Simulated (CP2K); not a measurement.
# C4H6O3 (acetic anhydride): a first try and a second

Aim: energy and gradient of C4H6O3 (acetic anhydride) at PM6.

Program for the calculation: CP2K 2026.2.

2 further runs of the same task are left out: 2 set aside as unsound or not needed.

### 1 Starting point

The species is C4H6O3 (13 atoms), meant as a singlet with charge 0. SMILES: `CC(=O)OC(C)=O`. The coordinates come from a GFN2-xTB relaxation. This is one conformer, not always the lowest.

Bond lengths: C1–C2 1.501 Å, C2–O3 1.189 Å, C2–O4 1.378 Å, O4–C5 1.378 Å, C5–C6 1.501 Å, C5–O7 1.189 Å, C1–H8 1.087 Å, C1–H9 1.085 Å, C1–H10 1.088 Å, C6–H11 1.085 Å, C6–H12 1.088 Å, C6–H13 1.087 Å. Some angles: C1–C2–O3 126.6°, C1–C2–O4 108.9°, O3–C2–O4 124.4°, C2–O4–C5 123.2°, O4–C5–C6 108.9°, O4–C5–O7 124.4°, C6–C5–O7 126.6°, C2–C1–H8 109.7°, C2–C1–H9 109.6°, C2–C1–H10 109.1°.

### 2 Try one

Contents of molecule.xyz:

```xyz
13

C      0.772850    -0.770170     2.085330
C      1.057120    -0.559600     0.626190
O      2.053950    -0.851720     0.048060
O     -0.052040     0.000690     0.031050
C     -0.037520     0.538140    -1.237300
C     -1.451320     0.784710    -1.678340
O      0.950360     0.788560    -1.849510
H     -0.167460    -1.302280     2.202340
H      1.584890    -1.330150     2.537620
H      0.676440     0.197520     2.572770
H     -1.450410     1.334600    -2.613770
H     -1.953460    -0.170630    -1.813590
H     -1.983400     1.340320    -0.910840
```

Contents of run.inp:

```
&GLOBAL
   PROJECT_NAME run
   RUN_TYPE ENERGY_FORCE
   PRINT_LEVEL MEDIUM
&END GLOBAL

&FORCE_EVAL
   METHOD QS
   &DFT
      CHARGE -4
      # Quickstep
      &QS
         METHOD PM6
         EPS_DEFAULT 1.0E-10
         &SE
            &COULOMB
               CUTOFF [angstrom] 50
               RC_RANGE [angstrom] 0
            &END COULOMB
            &EXCHANGE
               CUTOFF [angstrom] 50
               RC_RANGE [angstrom] 0
            &END EXCHANGE
         &END SE
      &END QS
      &POISSON
         PERIODIC NONE
         POISSON_SOLVER ANALYTIC
      &END POISSON
      # SCF settings
      &SCF
         SCF_GUESS ATOMIC
         EPS_SCF 1.0E-06
         MAX_SCF 43
         &OT
            MINIMIZER DIIS
            PRECONDITIONER FULL_ALL
         &END OT
         &OUTER_SCF
            EPS_SCF 1.0E-06
            MAX_SCF 2
         &END OUTER_SCF
      &END SCF
      &PRINT
         &MOMENTS
            PERIODIC F
            REFERENCE COM
            MAX_MOMENT 1
         &END MOMENTS
         &MO_CUBES
            NLUMO 3
            NHOMO -1
            WRITE_CUBE F
         &END MO_CUBES
         &HIRSHFELD OFF
         &END HIRSHFELD
      &END PRINT
   &END DFT
   # structure
   &SUBSYS
      &CELL
         ABC 20 18.7 21.2
         PERIODIC NONE
      &END CELL
      &TOPOLOGY
         COORD_FILE_NAME molecule.xyz
         COORD_FILE_FORMAT XYZ
         &CENTER_COORDINATES
         &END CENTER_COORDINATES
      &END TOPOLOGY
   &END SUBSYS
   &PRINT
      &FORCES ON
      &END FORCES
   &END PRINT
&END FORCE_EVAL
```

Started as:

```console
$ OMP_NUM_THREADS=1 cp2k.psmp -i run.inp > run.out 2>&1
```

Log:

```text
CP2K| version string:                                       CP2K version 2026.2
[...]
 GLOBAL| Method name                                                        CP2K
[...]
 GLOBAL| Run type                                                   ENERGY_FORCE
[...]
                             - Atoms:                                         13
[...]
                             - Spherical basis functions:                     34
[...]
 Number of electrons:                                                         44
[...]
     1 OT DIIS     0.15E+00    0.0     0.29110447       -43.9956665147 -4.40E+01
[...]
    16 OT DIIS     0.15E+00    0.0     0.00000063       -51.8517178226 -8.46E-10
  *** SCF run converged in    16 steps ***
  Core-core repulsion energy [eV]:                           3899.47931947931238
  Core Hamiltonian energy [eV]:                             -2527.42621004184366
  Two-electron integral energy [eV]:                        -5566.02021346245692
  Electronic energy [eV]:                                   -5310.43631677307258
  Total energy [eV]:                                        -1410.95699729375951
  Atomic reference energy [eV]:                              1440.61599246508376
  Heat of formation [kcal/mol]:                               683.95273098383336
[...]
 SE_DIPOLE| Moment [Debye]          3.02875645      -0.06793618      -1.83070036
 SE_DIPOLE| Derivative [a.u.]       0.00000000       0.00000000       0.00000000
 *** WARNING in qs_scf_post_se.F:140 :: Printing of MO cube files not ***
 *** implemented for Semi-Empirical method.                           ***
 ENERGY| Total FORCE_EVAL ( QS ) energy [hartree]            -51.851717822787776
 FORCES| Atomic forces [hartree/bohr]
 FORCES|   Atom     x               y               z               |f|
 FORCES|      1  3.64516209E-02 -4.05008901E-03 -4.47348609E-02   5.78474863E-02
 FORCES|      2 -1.15215926E-01  2.52884499E-03  1.10017210E-01   1.59326367E-01
 FORCES|      3  1.83103434E-01 -6.25989707E-02 -6.75798200E-02   2.04969585E-01
 FORCES|      4 -5.49513172E-02  1.06419263E-03  3.30786632E-02   6.41480922E-02
 FORCES|      5 -1.51164177E-01  3.41652119E-03  4.97693491E-02   1.59183131E-01
 FORCES|      6  5.65874619E-02  2.47240703E-03 -1.05021856E-02   5.76068533E-02
 FORCES|      7  1.47597655E-01  5.55833544E-02 -1.30711599E-01   2.04841644E-01
 FORCES|      8 -3.03320075E-02 -8.25917801E-03  1.57246306E-02   3.51498038E-02
 FORCES|      9  4.47248819E-03 -5.47982273E-04  5.21964805E-03   6.89551745E-03
 FORCES|     10 -1.10272368E-02  2.15527221E-02  3.33265017E-02   4.11919348E-02
 FORCES|     11 -2.48205470E-03  5.18205848E-04 -6.74952392E-03   7.21007670E-03
 FORCES|     12 -3.53981312E-02 -2.07085653E-02 -6.04042726E-03   4.14530956E-02
 FORCES|     13 -2.76418102E-02  9.02853708E-03  1.91824137E-02   3.48360324E-02
[...]
```

It took 0.58 s on 1 thread of Arm Neoverse V2, shared host.

### 3 Diagnosis

It ran to the end. The result can't be trusted all the same.

The fault: the charge typed isn't that of the species meant. To mend it: charge 0 in place of -4.

### 4 The mended input

molecule.xyz is that of step 2.

Contents of job.inp:

```
&FORCE_EVAL
   METHOD QS
   &DFT
      CHARGE 0
      MULTIPLICITY 1
      &QS
         METHOD PM6
         EPS_DEFAULT 1.0E-10
         &SE
            &COULOMB
               CUTOFF [angstrom] 50
               RC_RANGE [angstrom] 0
            &END COULOMB
            &EXCHANGE
               CUTOFF [angstrom] 50
               RC_RANGE [angstrom] 0
            &END EXCHANGE
         &END SE
      &END QS
      &POISSON
         PERIODIC NONE
         POISSON_SOLVER ANALYTIC
      &END POISSON
      &SCF
         SCF_GUESS ATOMIC
         EPS_SCF 1.0E-06
         MAX_SCF 30
         &OT ON
            MINIMIZER DIIS
            PRECONDITIONER FULL_ALL
         &END OT
         &OUTER_SCF
            EPS_SCF 1.0E-06
            MAX_SCF 10
         &END OUTER_SCF
      &END SCF
      &PRINT
         &MOMENTS
            PERIODIC F
            REFERENCE COM
            MAX_MOMENT 1
         &END MOMENTS
         &MO_CUBES
            NLUMO 3
            NHOMO -1
            WRITE_CUBE F
         &END MO_CUBES
         &HIRSHFELD OFF
         &END HIRSHFELD
      &END PRINT
   &END DFT
   &SUBSYS
      &CELL
         ABC [angstrom] 20 18.7 21.2
         PERIODIC NONE
      &END CELL
      &TOPOLOGY
         COORD_FILE_NAME molecule.xyz
         COORD_FILE_FORMAT XYZ
         &CENTER_COORDINATES
         &END CENTER_COORDINATES
      &END TOPOLOGY
   &END SUBSYS
   &PRINT
      &FORCES ON
      &END FORCES
   &END PRINT
&END FORCE_EVAL

&GLOBAL
   PROJECT_NAME job
   RUN_TYPE ENERGY_FORCE
   PRINT_LEVEL MEDIUM
&END GLOBAL
```

Started as:

```console
$ OMP_NUM_THREADS=1 cp2k.psmp -i job.inp > job.out 2>&1
```

Log (excerpt; [...] marks lines left out):

```text
CP2K| version string:                                       CP2K version 2026.2
[...]
 GLOBAL| Method name                                                        CP2K
[...]
 GLOBAL| Run type                                                   ENERGY_FORCE
[...]
                             - Atoms:                                         13
[...]
                             - Spherical basis functions:                     34
[...]
 Number of electrons:                                                         40
[...]
     1 OT DIIS     0.15E+00    0.0     0.30186967       -44.6561597119 -4.47E+01
[...]
     7 OT DIIS     0.15E+00    0.0     0.00000092       -53.1578399053 -9.46E-10
  *** SCF run converged in     7 steps ***
  Core-core repulsion energy [eV]:                           3899.47931947931238
  Core Hamiltonian energy [eV]:                             -2396.87183563615145
  Two-electron integral energy [eV]:                        -5898.21174098411302
  Electronic energy [eV]:                                   -5345.97770612820841
  Total energy [eV]:                                        -1446.49838664889535
  Atomic reference energy [eV]:                              1440.61599246508376
  Heat of formation [kcal/mol]:                              -135.65124318949358
[...]
 SE_DIPOLE| Moment [Debye]          3.97255866      -0.08211853      -2.38404330
 SE_DIPOLE| Derivative [a.u.]       0.00000000       0.00000000       0.00000000
 *** WARNING in qs_scf_post_se.F:140 :: Printing of MO cube files not ***
 *** implemented for Semi-Empirical method.                           ***
 ENERGY| Total FORCE_EVAL ( QS ) energy [hartree]            -53.157839905445442
[...]
```

Run time: 0.44 s. Hardware: 1 thread of Arm Neoverse V2, shared host.

### 5 Summary of results

Level: PM6.

| quantity | value |
| --- | --- |
| total energy | -53.15784 Eh |
| dipole moment | 4.63 D |
| heat of formation at this unrelaxed shape | -135.7 kcal/mol |
| largest force on an atom | 1.498 eV/Å |

In words: The largest force is 1.50 eV/Å: the shape isn't a stationary point for this species at this level.
